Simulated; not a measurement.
# LaYBr2O4 (element-swapped structure): how the settings move a single-point run, part 2 of 2

How sensitive is a single-point run of LaYBr2O4 (element-swapped structure) to its settings? A reference run comes first, then four runs with altered input.

Reference level DFT PBE, plane waves, PAW, scalar-relativistic, no spin polarisation. Earlier steps stand in the parts before.

**5. Changing settings: starting moments, spin_polarized true, dispersion d3bj**

Input file input.yaml:

```yaml
crystal:
  lattice:
    - [3.889284, 0.0, 0.0]
    - [0.0, 3.889284, 0.0]
    - [0.0, 0.0, 9.194317]
  atoms:
    - { symbol: La, position: [0.0, 0.0, 0.5], spin: 1.0 }
    - { symbol: "Y", position: [0.0, 0.0, 0.0], spin: 2.0 }
    - { symbol: O, position: [0.5, 0.0, 0.85], spin: 3.0 }
    - { symbol: O, position: [0.0, 0.5, 0.85], spin: 1.0 }
    - { symbol: O, position: [0.5, 0.0, 0.15], spin: 1.0 }
    - { symbol: O, position: [0.0, 0.5, 0.15], spin: 2.0 }
    - { symbol: Br, position: [0.5, 0.5, 0.728], spin: 2.0 }
    - { symbol: Br, position: [0.5, 0.5, 0.272], spin: 3.0 }
  symmetry: { tolerance: 0.0003 }
kpoints:
  mp_grid: { grid: [5, 5, 2], shift: [0, 0, 0] }
magnetization:
  spin_polarized: true
scf:
  occupations: { method: fermi_dirac }
hamiltonian:
  pseudopotentials: { kind: paw }
  xc: pbe
  dispersion: d3bj
basis:
  ecutwfc: 420
output:
  forces: true
  stress: true
  eigenvalues: true
```

Launch:

```bash
$ dft run input.yaml --threads 1 --pin off --max-ram 2560MiB --backend cpu --events-out ev --progress --plain --runs-dir out
```

Standard output, cut to the lines that bear on the results:

```text
Warning: where an SCF of this run starts from atoms to list the orders of its open shells, Y (site 1, from 0) starts with 1.00 μB on its 4d shell, in the place of the 2.00 μB that the deck gives it: its open shells can hold no more by Hund's first rule. To start from spheres of the given [...]
Warning: RAYON_NUM_THREADS=1 ignored (pool sized by the plan → 1); use --threads N
[...]
Pseudopotentials: kind: paw
Pseudopotential: La, paw, valence charge 11, recommended cutoff 420 eV (normal), La.paw
Pseudopotential: Y, paw, valence charge 11, recommended cutoff 420 eV (normal), Y.paw
Pseudopotential: O, paw, valence charge 6, recommended cutoff 420 eV (normal), O.paw
Pseudopotential: Br, paw, valence charge 7, recommended cutoff 420 eV (normal), Br.paw
Functional definition: PBE
[...]
Crystal: 8 atoms, lattice volume = 139.078 Å³
Basis set: ecut = 420 eV, 2719 PW (Γ), exchange–correlation on 54×54×128 points (8 copies of the dense FFT grid, shifted against one another)
[...]
SCF converged after 17 iterations
Magnetization: 2.6729 μB (31.3364 up, 28.6636 down)
Absolute magnetization: 2.7254 μB (∫|ρ↑−ρ↓|, with the PAW one-centre terms)
Spin contamination: 0.0383 ħ² per cell (⟨S²⟩ above its minimum at these occupations)
[...]
Free energy (F): -17932.693364 eV
[...]
E sigma→0 (E₀):  -17932.586537 eV
Entropy (-TS):   -0.213655 eV (-26.707 meV/atom)
Fermi energy:    8.775665 eV
[...]
--- Forces (eV/Å), atoms counted from 1 ---
  atom   1  La     0.00000000     0.00000000     0.00000072
  atom   2  Y     -0.00000000     0.00000000    -0.00000062
  atom   3  O      0.00000000     0.00000000     0.72788182
  atom   4  O      0.00000000     0.00000000     0.72784541
  atom   5  O     -0.00000000     0.00000000    -0.72784329
  atom   6  O     -0.00000000     0.00000000    -0.72788256
  atom   7  Br    -0.00000000     0.00000000    -2.42958201
  atom   8  Br     0.00000000     0.00000000     2.42958113
[...]
--- Stress (GPa, compression-positive) ---
        5.107720      -0.000000      -0.000000
       -0.000000       5.107710      -0.000000
       -0.000000      -0.000000      -8.883909
  P = ⅓ Tr σ = 0.4438 GPa (4.438 kbar)
--- Band table (eV; the first three rows and the last of 36) ---
[...]
```

Wall time 25 s (1 thread of Intel Xeon Platinum 8559C (Emerald Rapids), shared host); peak memory 0.56 GiB.

The energy moves by -237.0 meV/atom, nearly all of it the dispersion term itself (-230.8 meV/atom); that offset belongs to the model and is no gain or loss of stability; the pressure goes from 1.9 to 0.4 GPa, the absolute moment goes from 0.00 to 2.73 μB and the largest force goes from 2.16 to 2.43 eV/Å.

**6. Variant: dr2_threshold 1.0e-05**

Input file input.yaml:

```yaml
crystal:
  lattice:
    - [3.889284, 0.0, 0.0]
    - [0.0, 3.889284, 0.0]
    - [0.0, 0.0, 9.194317]
  atoms:
    - { symbol: La, position: [0.0, 0.0, 0.5] }
    - { symbol: "Y", position: [0.0, 0.0, 0.0] }
    - { symbol: O, position: [0.5, 0.0, 0.85] }
    - { symbol: O, position: [0.0, 0.5, 0.85] }
    - { symbol: O, position: [0.5, 0.0, 0.15] }
    - { symbol: O, position: [0.0, 0.5, 0.15] }
    - { symbol: Br, position: [0.5, 0.5, 0.728] }
    - { symbol: Br, position: [0.5, 0.5, 0.272] }
  symmetry: { tolerance: 0.0003 }
kpoints:
  mp_grid: { grid: [5, 5, 2], shift: [0, 0, 0] }
magnetization:
  spin_polarized: false
scf:
  occupations: { method: fermi_dirac }
  convergence: { dr2_threshold: 1.0e-05 }
hamiltonian:
  pseudopotentials: { kind: paw }
  xc: pbe
basis:
  ecutwfc: 420
output:
  forces: true
  stress: true
  eigenvalues: true
```

Launch:

```bash
$ dft run input.yaml --threads 1 --pin off --max-ram 2560MiB --backend cpu --events-out ev --progress --plain --runs-dir out
```

Standard output, cut to the lines that bear on the results:

```text
Warning: scf.convergence.dr2_threshold = 1e-5 eV is looser than this run's default, which is 1e-7 eV or tighter. The error in the forces grows as the threshold's square root, so leave the key out unless less accurate forces are enough
Warning: output.stress: scf.convergence.dr2_threshold = 1e-5 eV is looser than the 8e-10 eV advised for a printed stress (1e-10 eV for each atom of the cell: 8). What an SCF threshold leaves in a stress goes as its square root, and in the free energy as the threshold itself, and one [...]
Warning: RAYON_NUM_THREADS=1 ignored (pool sized by the plan → 1); use --threads N
[...]
[... 6 set-up lines as earlier in the session ...]
[...]
Crystal: 8 atoms, lattice volume = 139.078 Å³
[...]
k-points: 12 of 50
[...]
SCF iter   1: F=—  HF=-17930.828985 eV  |F-HF|=—  |Δ(HF+E_count)|=         —  Δρ=1.01e-2  dr2=2.39e-1  ethr=1.77e-3  ⟨swp⟩=6.2  Hψ=1773  notcnv=0
[...]
SCF iter   6: F=-17930.797218 eV  HF=-17930.797216 eV  |F-HF|=2.06e-6  |Δ(HF+E_count)|=   1.87e-5  Δρ=8.81e-5  dr2=9.16e-6  ethr=1.67e-8  ⟨swp⟩=5.7  Hψ=2267  notcnv=0
[...]
SCF converged after 6 iterations
Free energy (F): -17930.797218 eV
[...]
E sigma→0 (E₀):  -17930.635375 eV
Entropy (-TS):   -0.323686 eV (-40.461 meV/atom)
Fermi energy:    8.736057 eV
[...]
--- Forces (eV/Å), atoms counted from 1 ---
  atom   1  La     0.00000000    -0.00000000     0.00000000
  atom   2  Y     -0.00000000    -0.00000000     0.00000000
  atom   3  O     -0.00000000     0.00000000     0.67205977
  atom   4  O     -0.00000000     0.00000000     0.67205977
  atom   5  O      0.00000000     0.00000000    -0.67205977
  atom   6  O      0.00000000     0.00000000    -0.67205977
  atom   7  Br    -0.00000000     0.00000000    -2.15788934
  atom   8  Br     0.00000000     0.00000000     2.15788934
[...]
--- Stress (GPa, compression-positive) ---
        6.889692      -0.000000      -0.000000
       -0.000000       6.889692      -0.000000
       -0.000000      -0.000000      -7.987319
  P = ⅓ Tr σ = 1.9307 GPa (19.307 kbar)
--- Band table (eV; the first three rows and the last of 12) ---
[...]
```

It took 2.5 s on 1 thread of Intel Xeon Platinum 8559C (Emerald Rapids), shared host; peak memory 0.47 GiB.

With the changed convergence setting the energy agrees within 0.5 meV/atom.

**7. Side by side**

What follows sums up all 2 parts.

| run | ending | energy change | pressure (GPa) | gap (eV) | abs. moment (μB) | force (eV/Å) | cycles | time |
| --- | --- | --- | --- | --- | --- | --- | --- | --- |
| reference | converged | 0 | 1.9 | 0.00 | 0.00 | 2.16 | 9 | 3.4 s |
| 1: spin_polarized true, eigensolver.kind davidson, basis.precision f64 | converged | -6.2 meV/atom | 2.5 | - | 2.73 | 2.45 | 19 | 12 s |
| 2: dr2_threshold 1.0e-09, dispersion d3bj | converged | -230.8 meV/atom (offset of the dispersion model) | -0.2 | 0.00 | 0.00 | 2.14 | 10 | 3.1 s |
| 3: starting moments, spin_polarized true, dispersion d3bj | converged | -237.0 meV/atom (offset of the dispersion model) | 0.4 | - | 2.73 | 2.43 | 17 | 25 s |
| 4: dr2_threshold 1.0e-05 | converged | 0.0 meV/atom | 1.9 | 0.00 | 0.00 | 2.16 | 6 | 2.5 s |

Times don't compare one to one where runs were asked for different outputs or read a saved state (see the inputs); cycles may leave out searches for a lower state.

Residual by cycle in the longest SCF loop of each run; runs are numbered as in the table. The quantity is the density residual dr2, in eV.

| cycle | reference | run 1 | run 2 | run 3 | run 4 |
| --- | --- | --- | --- | --- | --- |
| 1 | 0.239 | 3.0e3 | 0.239 | 1.1e3 | 0.239 |
| 3 | 0.00606 | 63.2 | 0.00606 | 20.4 | 0.00606 |
| 4 | 0.00148 | 9.23 | 0.00148 | 2.47 | 0.00148 |
| 6 | 9.2e-6 | 0.581 | 9.2e-6 | 0.636 | 9.2e-6 |
| 8 | 1.7e-7 | 0.22 | 1.7e-7 | 0.138 | - |
| 9 | 7.6e-9 | 0.0252 | 7.6e-9 | 0.0226 | - |
| 11 | - | 8.4e-4 | - | 0.00445 | - |
| 12 | - | 0.00348 | - | 8.2e-4 | - |
| 14 | - | 3.1e-5 | - | 4.9e-7 | - |
| 16 | - | 1.4e-6 | - | 1.3e-7 | - |
| 17 | - | 3.0e-7 | - | 4.3e-9 | - |
| 19 | - | 3.4e-9 | - | - | - |

Of the converged runs whose energies compare with the reference's, «spin_polarized true, eigensolver.kind davidson, basis.precision f64» moves the energy most (-6.2 meV/atom).

The reference is no final answer either: its mesh is coarse for a cell with so small a gap or none; the cell is far from equilibrium (forces up to 2.2 eV/Å), so its values aren't those of the relaxed material; the structure is made up and not relaxed.
